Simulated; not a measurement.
# W2Br3: a trial structure relaxed, part 4 of 4

Where does this trial cell of W2Br3 go when cell and atoms are let free?

DFT PBE, scalar-relativistic, plane waves, PAW. The steps go on from the part before.

### Step 5. Changing settings: mp_grid.grid [10, 10, 10]

Input file input.yaml:

```yaml
crystal:
  lattice:
    - [5.2449691286, 0.0, 0.0]
    - [0.0, 5.2449691286, 0.0]
    - [0.0, 0.0, 5.2449691286]
  atoms:
    - { symbol: W, position: [0.5, 0.5, 0.5], spin: 3.63 }
    - { symbol: W, position: [0.0, 0.0, 0.0], spin: 3.63 }
    - { symbol: Br, position: [0.5, 0.0, 0.0] }
    - { symbol: Br, position: [0.0, 0.5, 0.0] }
    - { symbol: Br, position: [0.0, 0.0, 0.5] }
basis:
  ecutwfc: 420
kpoints:
  mp_grid: { grid: [10, 10, 10] }
hamiltonian:
  xc: pbe
scf:
  occupations: { method: gaussian, width: 0.1 }
output:
  forces: true
  eigenvalues: true
  stress: true
magnetization:
  spin_polarized: true
```

On the command line:

```
> dft run input.yaml --threads 1 --pin off --max-ram 2560MiB --backend cpu --events-out ev --progress --plain --runs-dir out
```

Standard output:

```text
Warning: RAYON_NUM_THREADS=1 ignored (pool sized by the plan → 1); use --threads N
Engine: dft, x86_64-unknown-linux-gnu
Pseudopotentials: kind: paw
Pseudopotential: W, paw, valence charge 14, recommended cutoff 420 eV (normal), W.paw
Pseudopotential: Br, paw, valence charge 7, recommended cutoff 420 eV (normal), Br.paw
Functional definition: PBE
  parameter kappa = 0.804
  parameter beta = 0.06672455060314922
  exchange = pbe_x(kappa = kappa, mu = beta*pi^2/3)
  correlation = pbe_c(beta = beta)
Crystal: 5 atoms, lattice volume = 144.288 Å³
Basis set: ecut = 420 eV, 2801 PW (Γ), exchange–correlation on 72×72×72 points (8 copies of the dense FFT grid, shifted against one another)
Bands: 34, of which v1, the nominal top of the filled ones, is band 25 counted from 1 (24 counted from 0)
Symmetry: 48 space group operations
Space group: Pm-3m (ITA 221), of the structure as read, at distance tolerance 5.2e-5 Å
Magnetic group: BNS 221.92 (UNI 1594), of the structure as read, at distance tolerance 5.2e-5 Å
k-points: 56 of 1000
Non-local potential: W, projectors of the file, l = 0: 3, l = 1: 2, l = 2: 2, l = 3: 1
Non-local potential: Br, projectors of the file, l = 0: 2, l = 1: 2, l = 2: 2
PAW form: soft (Blöchl's): semilocal exchange-correlation on the pseudo side does not see the compensation charge
PAW one-centre angular grid: W, 590 points (default); XC on 64 Gauss nodes
PAW one-centre angular grid: Br, 110 points (default); XC on 64 Gauss nodes
Initial density: superposition of atomic densities (chi_scale 0.1, normalization cell)
Starting moments: Σ|m| = 7.26 μB on 2 of 5 sites
Initial wavefunctions: pseudopotential atomic-orbital guess
Functional: x = pbe(κ = 0.804, μ = 0.2195149727645171), c = pbe(β = 0.06672455060314922)
iter 1 solved again at ethr=7.83e-4 eV; its pass at ethr=3.10e-3 eV (dr2=3.84e-1 eV) is discarded
SCF iter   1: F=—  HF=-29110.393344 eV  |F-HF|=—  |Δ(HF+E_count)|=         —  Δρ=2.08e-2 (↑2.08e-2 ↓1.35e-2)  dr2=3.78e-1  dr2_m=3.23e-1  M=7.961 μB ∫|m|=8.000 μB  β_m=0.30  ethr=7.83e-4  ⟨swp⟩=1.0  Hψ=22351  notcnv=0
Mixer restart at iter 1: flushing history
preconditioner: auto → Kerker (q_TF=auto, 2.279 Å⁻¹)  [metal: Δε(μ)=0.010 eV  Ē_g=8.193 eV  σ=0.100 eV  W_gap=0.05  n_scr=26 (ndim 8)  ℏωp=17.8 eV  f_vac=0.000  D(μ)=9.74/eV (n_scr^D=92)]
spin=Collinear: Kerker preconditioning applied to the charge; magnetization (m = ρ↑ − ρ↓) channel mixes plain (no charge-response kernel on spin).
SCF iter   2: F=—  HF=-29110.571009 eV  |F-HF|=—  |Δ(HF+E_count)|=   1.78e-1  Δρ=1.51e-2 (↑1.51e-2 ↓1.04e-2)  dr2=1.93e-1  dr2_m=1.72e-1  M=8.208 μB ∫|m|=8.246 μB  β_m=0.65  ethr=7.72e-4  ⟨swp⟩=1.5  Hψ=4649  notcnv=0  defer=2
SCF iter   3: F=—  HF=-29111.074277 eV  |F-HF|=—  |Δ(HF+E_count)|=   5.03e-1  Δρ=2.51e-3 (↑2.51e-3 ↓1.75e-3)  dr2=2.19e-2  dr2_m=2.73e-3  M=8.597 μB ∫|m|=8.640 μB  β_m=0.77  ethr=3.93e-4  ⟨swp⟩=2.5  Hψ=7376  notcnv=0  defer=56
SCF iter   4: F=—  HF=-29111.083911 eV  |F-HF|=—  |Δ(HF+E_count)|=   9.63e-3  Δρ=9.53e-4 (↑9.53e-4 ↓6.69e-4)  dr2=2.67e-3  dr2_m=5.38e-4  M=8.631 μB ∫|m|=8.676 μB  β_m=0.89  ethr=4.47e-5  ⟨swp⟩=2.1  Hψ=6780  notcnv=0  defer=136
SCF iter   5: F=—  HF=-29111.085771 eV  |F-HF|=—  |Δ(HF+E_count)|=   1.86e-3  Δρ=3.05e-4 (↑3.05e-4 ↓2.52e-4)  dr2=5.88e-4  dr2_m=5.30e-5  M=8.645 μB ∫|m|=8.692 μB  β_m=0.94  ethr=5.45e-6  ⟨swp⟩=2.3  Hψ=6185  notcnv=0  defer=138
SCF iter   6: F=—  HF=-29111.085989 eV  |F-HF|=—  |Δ(HF+E_count)|=   2.18e-4  Δρ=1.49e-4 (↑1.49e-4 ↓1.01e-4)  dr2=8.53e-5  dr2_m=1.14e-5  M=8.661 μB ∫|m|=8.708 μB  β_m=0.97  ethr=1.20e-6  ⟨swp⟩=2.0  Hψ=5192  notcnv=0  defer=138
SCF iter   7: F=—  HF=-29111.085933 eV  |F-HF|=—  |Δ(HF+E_count)|=   5.56e-5  Δρ=5.19e-5 (↑3.05e-5 ↓5.19e-5)  dr2=2.53e-5  dr2_m=6.37e-7  M=8.666 μB ∫|m|=8.713 μB  β_m=0.99  ethr=1.74e-7  ⟨swp⟩=2.3  Hψ=5885  notcnv=0  defer=138
SCF iter   8: F=—  HF=-29111.085941 eV  |F-HF|=—  |Δ(HF+E_count)|=   8.11e-6  Δρ=5.15e-5 (↑5.15e-5 ↓1.52e-5)  dr2=1.15e-5  dr2_m=9.15e-7  M=8.665 μB ∫|m|=8.712 μB  β_m=0.99  ethr=5.17e-8  ⟨swp⟩=2.0  Hψ=4877  notcnv=0  defer=138
SCF iter   9: F=—  HF=-29111.085945 eV  |F-HF|=—  |Δ(HF+E_count)|=   3.40e-6  Δρ=1.55e-5 (↑1.55e-5 ↓4.36e-6)  dr2=1.15e-6  dr2_m=7.95e-8  M=8.665 μB ∫|m|=8.712 μB  β_m=1.00  ethr=2.34e-8  ⟨swp⟩=2.0  Hψ=4438  notcnv=0  defer=138
SCF iter  10: F=—  HF=-29119.477565 eV  |F-HF|=—  |Δ(HF+E_count)|=         —  Δρ=7.68e-2 (↑7.68e-2 ↓7.64e-2)  dr2=3.82e-2  dr2_m=7.76e0  M=1.719 μB ∫|m|=8.262 μB  β_m=1.00  ethr=2.34e-9  ⟨swp⟩=2.1  Hψ=4664  notcnv=0  defer=138
Mixer restart at iter 10: flushing history
SCF iter  11: F=—  HF=-29111.121762 eV  |F-HF|=—  |Δ(HF+E_count)|=    8.36e0  Δρ=7.07e-3 (↑4.66e-3 ↓7.07e-3)  dr2=3.37e-2  dr2_m=3.91e-2  M=2.301 μB ∫|m|=8.148 μB  β_m=1.00  ethr=1.02e-4  ⟨swp⟩=3.5  Hψ=9960  notcnv=0  defer=180
SCF iter  12: F=—  HF=-29111.131231 eV  |F-HF|=—  |Δ(HF+E_count)|=   9.47e-3  Δρ=1.67e-3 (↑1.38e-3 ↓1.67e-3)  dr2=2.94e-3  dr2_m=2.30e-3  M=2.195 μB ∫|m|=8.217 μB  β_m=0.98  ethr=6.87e-5  ⟨swp⟩=2.5  Hψ=7482  notcnv=0  defer=204
SCF iter  13: F=—  HF=-29111.135154 eV  |F-HF|=—  |Δ(HF+E_count)|=   3.92e-3  Δρ=7.78e-4 (↑6.62e-4 ↓7.78e-4)  dr2=2.45e-3  dr2_m=4.30e-4  M=2.142 μB ∫|m|=8.235 μB  β_m=0.99  ethr=6.01e-6  ⟨swp⟩=2.0  Hψ=6526  notcnv=0  defer=203
SCF iter  14: F=—  HF=-29111.135356 eV  |F-HF|=—  |Δ(HF+E_count)|=   2.02e-4  Δρ=1.81e-4 (↑1.81e-4 ↓1.58e-4)  dr2=5.41e-5  dr2_m=2.55e-5  M=2.146 μB ∫|m|=8.243 μB  β_m=0.99  ethr=5.00e-6  ⟨swp⟩=2.4  Hψ=5665  notcnv=0  defer=187
SCF iter  15: F=—  HF=-29111.135547 eV  |F-HF|=—  |Δ(HF+E_count)|=   1.91e-4  Δρ=1.59e-4 (↑1.59e-4 ↓1.21e-4)  dr2=2.26e-4  dr2_m=1.25e-5  M=2.156 μB ∫|m|=8.246 μB  β_m=0.99  ethr=1.10e-7  ⟨swp⟩=2.0  Hψ=6438  notcnv=0  defer=187
SCF iter  16: F=—  HF=-29111.135563 eV  |F-HF|=—  |Δ(HF+E_count)|=   1.60e-5  Δρ=2.08e-5 (↑2.08e-5 ↓1.84e-5)  dr2=5.24e-6  dr2_m=5.26e-8  M=2.150 μB ∫|m|=8.246 μB  β_m=1.00  ethr=1.10e-7  ⟨swp⟩=2.0  Hψ=5340  notcnv=0  defer=186
SCF iter  17: F=—  HF=-29111.135565 eV  |F-HF|=—  |Δ(HF+E_count)|=   2.26e-6  Δρ=9.71e-6 (↑9.71e-6 ↓8.16e-6)  dr2=1.06e-6  dr2_m=1.76e-8  M=2.149 μB ∫|m|=8.246 μB  β_m=1.00  ethr=1.07e-8  ⟨swp⟩=2.1  Hψ=5548  notcnv=0  defer=186
SCF iter  18: F=—  HF=-29111.135566 eV  |F-HF|=—  |Δ(HF+E_count)|=   7.56e-7  Δρ=2.36e-6 (↑2.36e-6 ↓1.95e-6)  dr2=5.37e-8  dr2_m=8.64e-10  M=2.149 μB ∫|m|=8.246 μB  β_m=1.00  ethr=2.17e-9  ⟨swp⟩=2.1  Hψ=5112  notcnv=0  defer=186
SCF iter  19: F=—  HF=-29111.135566 eV  |F-HF|=—  |Δ(HF+E_count)|=   6.54e-8  Δρ=3.82e-6 (↑3.82e-6 ↓3.01e-6)  dr2=1.29e-7  dr2_m=7.19e-9  M=2.149 μB ∫|m|=8.246 μB  β_m=1.00  ethr=1.10e-10  ⟨swp⟩=2.0  Hψ=5186  notcnv=0  defer=186
SCF iter  20: F=-29111.135566 eV  HF=-29111.135566 eV  |F-HF|=2.11e-10  |Δ(HF+E_count)|=   3.26e-9  Δρ=1.64e-7 (↑1.23e-7 ↓1.64e-7)  dr2=1.07e-10  dr2_m=7.10e-12  M=2.149 μB ∫|m|=8.246 μB  ethr=1.10e-10  ⟨swp⟩=8.4  Hψ=14183  notcnv=0
SCF 1 converged in 20 iterations: F = -29111.135566 eV  dr2 = 1.07e-10
SCF converged after 20 iterations
Magnetization: 2.1490 μB (25.5745 up, 23.4255 down)
Absolute magnetization: 8.2412 μB (∫|ρ↑−ρ↓|, with the PAW one-centre terms)
Spin contamination: 3.1330 ħ² per cell (⟨S²⟩ above its minimum at these occupations)
Per-site moments (μB) at R_I (Å): [(4.424954315036858, 1.5298607106532023), (-2.0750828606866367, 1.0817748827737501), (-0.015959741167931436, 1.0817748827737501), (-0.01595974116793132, 1.0817748827737501), (-0.01595974116793184, 1.0817748827737501)]
Free energy (F): -29111.135566 eV
Harris-Foulkes:  -29111.135566 eV  (|F-HF|=2.11e-10)
Internal energy: -29111.092436 eV  (E = F + TS)
E sigma→0 (E₀):  -29111.114001 eV
Entropy (-TS):   -0.043130 eV (-8.626 meV/atom)
Fermi energy:    7.463205 eV
--- Per-component energies (eV) ---
  E_band       = -567.700459
  E_kinetic    = 1297.220972
  E_local      = -3238.824713  (includes V_loc(G=0)·N_el)
  E_nonlocal   = 222.922475
  E_hartree    = 1109.636782
  E_xc         = -1319.581507
  E_vxc        = -778.483075  (∫ρ·V_xc dr)
  E_paw        = -23868.943668  (= ΣΔE_a)
  E_vpaw       = -289.809740  (= ΣTr[D̂ρ^β])
  E_aug_tail   = -0.000128  (compensation charges beyond the density's cutoff)
  E_ewald      = -3313.522649
  E_smearing   = -0.043130  (= −TS)
  E_closure    = -0.000000  (closes the sum)
  Σ components = -29111.135566   (vs F -29111.135566, Δ=0.00e0)
--- Forces (eV/Å), atoms counted from 1 ---
  atom   1  W      0.00000000    -0.00000000     0.00000000
  atom   2  W     -0.00000000    -0.00000000    -0.00000000
  atom   3  Br    -0.00000000    -0.00000000     0.00000000
  atom   4  Br     0.00000000    -0.00000000    -0.00000000
  atom   5  Br     0.00000000    -0.00000000    -0.00000000
  max |Σ_I F_I| component: 3.74e-29 eV/Å
--- Stress (GPa, compression-positive) ---
        0.136301      -0.000000       0.000000
       -0.000000       0.136301       0.000000
       -0.000000       0.000000       0.136301
  P = ⅓ Tr σ = 0.1363 GPa (1.363 kbar)
--- Band table (eV; the first three rows and the last of 112) ---
  k-point 0 ↑: bands = ["-66.4020", "-66.3188", "-30.9455", "-30.9455", "-30.9455", "-30.4055", "-30.4055", "-30.4055", "-9.0982", "-8.4048", "-8.4048", "2.0506", "2.0506", "2.0506", "4.1904", "4.1904", "4.1904", "4.3631", "4.3631", "4.3631", "5.4053", "6.6938", "6.6938", "6.6938", "6.7087", "6.7087", "7.7616", "7.7616", "7.7616", "8.3173", "8.3173", "9.1240", "13.3489", "13.3489"]
  k-point 1 ↑: bands = ["-66.4020", "-66.3188", "-30.9455", "-30.9455", "-30.9455", "-30.4056", "-30.4055", "-30.4055", "-9.0789", "-8.4070", "-8.4041", "1.9571", "2.0683", "2.0683", "4.0630", "4.1133", "4.1133", "4.1403", "4.3280", "4.3280", "5.6263", "6.7127", "6.7375", "6.7760", "6.7978", "6.7978", "7.7387", "7.8486", "7.8486", "8.3168", "8.4888", "9.3760", "12.6928", "13.1987"]
  k-point 2 ↑: bands = ["-66.4020", "-66.3188", "-30.9455", "-30.9455", "-30.9455", "-30.4060", "-30.4055", "-30.4055", "-9.0267", "-8.4140", "-8.4023", "1.7216", "2.1192", "2.1192", "3.5288", "3.8949", "3.8949", "4.0198", "4.2798", "4.2798", "6.0754", "6.7666", "6.8171", "6.9415", "7.0328", "7.0328", "7.6741", "8.0957", "8.0957", "8.3148", "8.6374", "10.2875", "11.7705", "12.8472"]
  k-point 55 ↓: bands = ["-67.4354", "-64.7728", "-31.9201", "-31.9201", "-31.9201", "-28.7209", "-28.7209", "-28.7209", "-8.4475", "-8.4475", "-8.4475", "-0.5476", "1.3656", "1.3656", "1.8854", "1.8854", "1.8854", "4.9871", "4.9871", "4.9871", "7.5083", "7.5083", "7.5083", "8.0850", "9.5580", "9.5580", "9.5580", "10.2216", "10.2216", "11.6531", "11.6531", "12.3435", "12.3435", "12.3435"]
```

Wall time 26 s (1 thread of Intel Xeon 6975P-C (Granite Rapids), shared host); peak memory 0.84 GiB.

```tsv
run	ending	energy change	pressure (GPa)	gap (eV)	abs. moment (μB)	force (eV/Å)	cycles	time
step 4	converged	0	0.0	0.00	8.19	0.00	-	41 s
variant	converged	+2.3 meV/atom	0.1	0.00	8.24	0.00	20	26 s
```

Changing the k-point mesh moves the energy by +2.3 meV/atom. The energy is not variational in the mesh, so the sign tells nothing.

### Step 6. Summary of results

The summary covers parts 1 to 4. Changes of volume or cell count from the first structure of part 1.

```
                              quantity                                                                      value
symmetry at the end (tolerance 0.05 Å)                                                space group Pm-3m (No. 221)
                     conventional cell  a = 5.245 Å, b = 5.245 Å, c = 5.245 Å, α = 90.00°, β = 90.00°, γ = 90.00°
                                volume                                                              28.86 Å³/atom
              energy over the elements                                                              +1.61 eV/atom
                       gap on the mesh                                                               none (metal)
                          total moment                                                               2.23 μB/cell
```

The space group Pm-3m (No. 221) is kept, and the volume per atom shrinks by 5.9 % from the first guess. The formation energy is positive, so the separate elements lie lower. No finished test with a distortion of lower symmetry is shown, so the end may be a saddle point. The runs treat W without spin-orbit coupling. An odd count of electrons in a cell without spin polarisation forces a partly filled band, so those cells are metals by count; spin or a larger cell could change that. Other magnetic orders were not searched.
